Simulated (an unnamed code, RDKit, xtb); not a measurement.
# C5H8ClF: ranking a sample of isomers, part 2 of 2

Which of a sample of isomers of C5H8ClF is the most stable in the gas at 298.15 K, and what are its properties? The sample is small against all isomers, and the most stable one of this formula need not be in it.

xtb, the unnamed code and PySCF; isolated molecules.

### 9 Last filter: a higher level

Each finalist gets a single point at CCSD(T)/def2-SVP + MP2/def2-TZVPP - MP2/def2-SVP.

c769a, CCSD(T)/def2-SVP:

Input file input.yaml:

```yaml
crystal:
  periodic: [false, false, false]
  atoms:
    - {symbol: C, position_ang: [-0.269015, -0.735233, 1.697537]}
    - {symbol: C, position_ang: [-0.090089, -1.578984, 0.443272]}
    - {symbol: C, position_ang: [1.106701, -0.907016, -0.262582]}
    - {symbol: C, position_ang: [1.912112, -0.178254, 0.858974]}
    - {symbol: C, position_ang: [1.147984, -0.446700, 2.173226]}
    - {symbol: Cl, position_ang: [-1.297945, -1.524743, 2.950798]}
    - {symbol: F, position_ang: [-0.872755, 0.452398, 1.352087]}
    - {symbol: H, position_ang: [0.146813, -2.608265, 0.749323]}
    - {symbol: H, position_ang: [-1.014429, -1.601679, -0.150513]}
    - {symbol: H, position_ang: [0.748613, -0.179430, -1.004871]}
    - {symbol: H, position_ang: [1.717012, -1.644545, -0.803287]}
    - {symbol: H, position_ang: [2.951348, -0.531404, 0.922980]}
    - {symbol: H, position_ang: [1.951421, 0.901543, 0.656319]}
    - {symbol: H, position_ang: [1.529365, -1.340847, 2.687186]}
    - {symbol: H, position_ang: [1.160323, 0.389806, 2.885680]}
basis:
  gaussian: {orbitals: def2-SVP}
correlation: {method: ccsd_t, frozen_orbitals: {F: 1, C: 1, Cl: 5, H: 0}}
```

Command:

```
$ dft run input.yaml --threads 4 --pin off --max-ram 7830MiB --events-out events.jsonl --progress --plain --runs-dir runs
```

The program printed, cut to the lines that bear on the results:

```text
Warning: RAYON_NUM_THREADS=4 ignored (pool sized by the plan → 4); use --threads N
Functional definition: HF
  name "HF"
[...]
1432 factors; integrals over basis functions are off by at most 1.5e-3 eV
[...]
mean field -20478.50586849 eV, -752.5712098371 hartree, gradient 1.4e-6 eV, S^2 0.000000; 0 other end points of the search recorded, 0 dependent functions left out
11 core orbitals not correlated: weight in the atoms' cores, before any rotation towards them, 1.000 or more for the frozen orbitals, at most 0.000 for the correlated occupied ones
reference -20478.50586849 eV, -752.5712098371 hartree; 21, 21 occupied and 110, 110 virtual orbitals, 1432 factors
second order -27.64905884 eV of doubles, -0.00000000 eV of singles
cycle   1  -28.64337458 eV  change   -9.9e-1 eV  update   1.1e-1
[...]
cycle   8  -29.43854377 eV  change    2.8e-5 eV  update   4.3e-5
perturbative correction -0.86521352 eV, -0.0317960105 hartree
Total energy: -20508.80962578 eV, -753.6848523770 hartree
```

It took 26 s on 4 threads of Arm Neoverse V1, shared host; peak memory 1.2 GiB.

### 10 c769a at MP2/def2-TZVPP

Input file input.yaml:

```yaml
crystal:
  periodic: [false, false, false]
  atoms:
    - symbol: C
      position_ang: [-0.269015, -0.735233, 1.697537]
    - symbol: C
      position_ang: [-0.090089, -1.578984, 0.443272]
    - symbol: C
      position_ang: [1.106701, -0.907016, -0.262582]
    - symbol: C
      position_ang: [1.912112, -0.178254, 0.858974]
    - symbol: C
      position_ang: [1.147984, -0.446700, 2.173226]
    - symbol: Cl
      position_ang: [-1.297945, -1.524743, 2.950798]
    - symbol: F
      position_ang: [-0.872755, 0.452398, 1.352087]
    - symbol: H
      position_ang: [0.146813, -2.608265, 0.749323]
    - symbol: H
      position_ang: [-1.014429, -1.601679, -0.150513]
    - symbol: H
      position_ang: [0.748613, -0.179430, -1.004871]
    - symbol: H
      position_ang: [1.717012, -1.644545, -0.803287]
    - symbol: H
      position_ang: [2.951348, -0.531404, 0.922980]
    - symbol: H
      position_ang: [1.951421, 0.901543, 0.656319]
    - symbol: H
      position_ang: [1.529365, -1.340847, 2.687186]
    - symbol: H
      position_ang: [1.160323, 0.389806, 2.885680]
basis:
  gaussian: {orbitals: def2-TZVPP}
correlation: {method: mp2, frozen_orbitals: {F: 1, C: 1, Cl: 5, H: 0}}
```

Command:

```
$ dft run input.yaml --threads 4 --pin off --max-ram 7830MiB --events-out events.jsonl --progress --plain --runs-dir runs
```

The program printed:

```text
Warning: RAYON_NUM_THREADS=4 ignored (pool sized by the plan → 4); use --threads N
Functional definition: HF
  name "HF"
  exchange = exact_x
  correlation = 0
2035 factors; integrals over basis functions are off by at most 1.1e-3 eV
mean field evaluation 1: about -20487.0007 eV, gradient 4.2e1 eV
mean field evaluation 2: about -20487.3387 eV, gradient 4.2e1 eV
mean field evaluation 4: about -20491.9020 eV, gradient 4.9e0 eV
mean field evaluation 8: about -20491.9841 eV, gradient 3.6e-1 eV
mean field -20491.98459269 eV, -753.0665438152 hartree, gradient 4.4e-6 eV, S^2 0.000000; 0 other end points of the search recorded, 0 dependent functions left out
11 core orbitals not correlated: weight in the atoms' cores, before any rotation towards them, 1.000 or more for the frozen orbitals, at most 0.000 for the correlated occupied ones
reference -20491.98459269 eV, -753.0665438152 hartree; 21, 21 occupied and 308, 308 virtual orbitals, 2035 factors
second order -34.98507247 eV of doubles, -0.00000000 eV of singles
Total energy: -20526.96966516 eV, -754.3522215148 hartree
```

Wall time 8.4 s (4 threads of Arm Neoverse V1, shared host); peak memory 1.3 GiB.

### 11 c656a at CCSD(T)/def2-SVP

Input file input.yaml:

```yaml
crystal:
  periodic: [false, false, false]
  atoms:
    - {symbol: C, position_ang: [-1.428678, -4.291691, 0.077646]}
    - {symbol: C, position_ang: [-0.838312, -3.198541, -0.400763]}
    - {symbol: C, position_ang: [-1.415678, -1.829070, -0.565290]}
    - {symbol: C, position_ang: [-0.652010, -0.771850, 0.242280]}
    - {symbol: C, position_ang: [-0.722544, -0.971148, 1.745455]}
    - {symbol: Cl, position_ang: [-1.322741, 0.867949, -0.188623]}
    - {symbol: F, position_ang: [0.451903, -3.253627, -0.799768]}
    - {symbol: H, position_ang: [-0.886621, -5.237142, 0.134694]}
    - {symbol: H, position_ang: [-2.465898, -4.252547, 0.409867]}
    - {symbol: H, position_ang: [-1.374187, -1.549203, -1.630929]}
    - {symbol: H, position_ang: [-2.473210, -1.835067, -0.263742]}
    - {symbol: H, position_ang: [0.393666, -0.747605, -0.093131]}
    - {symbol: H, position_ang: [-1.767809, -0.959074, 2.091273]}
    - {symbol: H, position_ang: [-0.278513, -1.942100, 2.016656]}
    - {symbol: H, position_ang: [-0.173974, -0.176675, 2.270496]}
basis:
  gaussian: {orbitals: def2-SVP}
magnetization: {spin_polarized: false, initial_magnetization: 0}
correlation: {method: ccsd_t, frozen_orbitals: {F: 1, C: 1, Cl: 5, H: 0}}
```

Command:

```
$ dft run input.yaml --threads 4 --pin off --max-ram 7830MiB --events-out events.jsonl --progress --plain --runs-dir runs
```

The program printed, cut to the lines that bear on the results:

```text
Warning: RAYON_NUM_THREADS=4 ignored (pool sized by the plan → 4); use --threads N
Functional definition: HF
  name "HF"
[...]
1433 factors; integrals over basis functions are off by at most 1.5e-3 eV
[...]
mean field -20477.92920294 eV, -752.5500177690 hartree, gradient 1.1e-6 eV, S^2 0.000000; 0 other end points of the search recorded, 0 dependent functions left out
11 core orbitals not correlated: weight in the atoms' cores, before any rotation towards them, 1.000 or more for the frozen orbitals, at most 0.000 for the correlated occupied ones
reference -20477.92920294 eV, -752.5500177690 hartree; 21, 21 occupied and 110, 110 virtual orbitals, 1433 factors
second order -27.44710726 eV of doubles, -0.00000000 eV of singles
cycle   1  -28.47026309 eV  change    -1.0e0 eV  update   1.1e-1
[...]
cycle   8  -29.31295402 eV  change    2.5e-5 eV  update   3.6e-5
perturbative correction -0.87934869 eV, -0.0323154683 hartree
Total energy: -20508.12150565 eV, -753.6595644287 hartree
```

Wall time 26 s (4 threads of Arm Neoverse V1, shared host); peak memory 1.2 GiB.

For c746b the log finds that unrestricted Hartree-Fock orbitals lie lower, a sign to watch the closed-shell reference there.

### 12 The ranking

Energies in kcal/mol from c769a; G adds the thermal terms to the CCSD(T)/def2-SVP + MP2/def2-TZVPP - MP2/def2-SVP energy. The columns left of the relaxed level are at the tight-binding geometries.

| label | SMILES | spin | GFN2-xTB | HF/STO-3G | r2SCAN-D4/def2-SVP | B3LYP-D3(BJ)/def2-SVP | HF/def2-SVP | MP2/def2-SVP | CCSD(T)/def2-SVP + MP2/def2-TZVPP - MP2/def2-SVP | G | share at equilibrium | T1 |
| --- | --- | --- | --- | --- | --- | --- | --- | --- | --- | --- | --- | --- |
| c769a | FC1(Cl)CCCC1 | singlet | 0.0 | 0.0 | 0.0 | 0.0 | 0.0 | 0.0 | 0.0 | 0.0 | 100.0 % | 0.009 |
| c656a | C=C(F)C[C@H](C)Cl | singlet | 24.8 | 43.8 | 16.8 | 14.0 | 13.3 | 18.0 | 15.0 | 11.0 | < 0.1 % | 0.010 |
| c746b | C=C(Cl)C[C@H](C)F | singlet | 22.9 | 48.9 | 18.3 | 14.9 | 14.3 | 18.6 | 15.4 | 11.3 | < 0.1 % | 0.010 |

Lowest found: c769a, `FC1(Cl)CCCC1`, a singlet. Bond lengths: C1–C2 1.522 Å, C2–C3 1.543 Å, C3–C4 1.561 Å, C1–C5 1.522 Å, C4–C5 1.544 Å, C1–Cl6 1.804 Å, C1–F7 1.376 Å, C2–H8 1.100 Å, C2–H9 1.099 Å, C3–H10 1.099 Å, C3–H11 1.099 Å, C4–H12 1.099 Å, C4–H13 1.099 Å, C5–H14 1.100 Å, C5–H15 1.099 Å. Some angles: C1–C2–C3 103.1°, C2–C1–C5 104.7°, C2–C1–Cl6 113.4°, C2–C1–F7 108.8°, C5–C1–Cl6 113.4°, C5–C1–F7 108.9°, Cl6–C1–F7 107.6°, C2–C3–C4 105.9°, C3–C4–C5 106.0°, C1–C5–C4 103.2°.

```xyz
15

C    -0.2690   -0.7352    1.6975
C    -0.0901   -1.5790    0.4433
C     1.1067   -0.9070   -0.2626
C     1.9121   -0.1783    0.8590
C     1.1480   -0.4467    2.1732
Cl   -1.2979   -1.5247    2.9508
F    -0.8728    0.4524    1.3521
H     0.1468   -2.6083    0.7493
H    -1.0144   -1.6017   -0.1505
H     0.7486   -0.1794   -1.0049
H     1.7170   -1.6445   -0.8033
H     2.9513   -0.5314    0.9230
H     1.9514    0.9015    0.6563
H     1.5294   -1.3408    2.6872
H     1.1603    0.3898    2.8857
```

### 13 Results

What follows sums up all 2 parts.

| quantity | value |
| --- | --- |
| lowest structure found | FC1(Cl)CCCC1, singlet |
| next finalist | C=C(F)C[C@H](C)Cl, singlet, 11.0 kcal/mol higher in G |
| share at equilibrium, among the finalists | 100.0 % |
| funnel | 42 starts, 40 minima at GFN2-xTB, 18 screening runs, 4 relaxed, 3 ranked |

What this shows: `FC1(Cl)CCCC1` comes out lowest. Among the finalists first place is clear (11.0 kcal/mol); structures outside the list aren't covered. GFN2-xTB, HF/STO-3G, r2SCAN-D4/def2-SVP, B3LYP-D3(BJ)/def2-SVP, HF/def2-SVP and MP2/def2-SVP already put its bonding pattern lowest among the structures in one piece. It still has an imaginary mode, so it is no strict minimum; a nearby shape lies a little lower. 22 minima inside the window were never screened. The search is not exhaustive (a finite list of starts, one conformer a finalist), so a lower isomer can't be ruled out. Only 14 drawn patterns were tried, so whole families of isomers are missing, and the result ranks this sample alone. The lowest isomer need not be the one that is made and kept in a bottle, which depends on barriers.
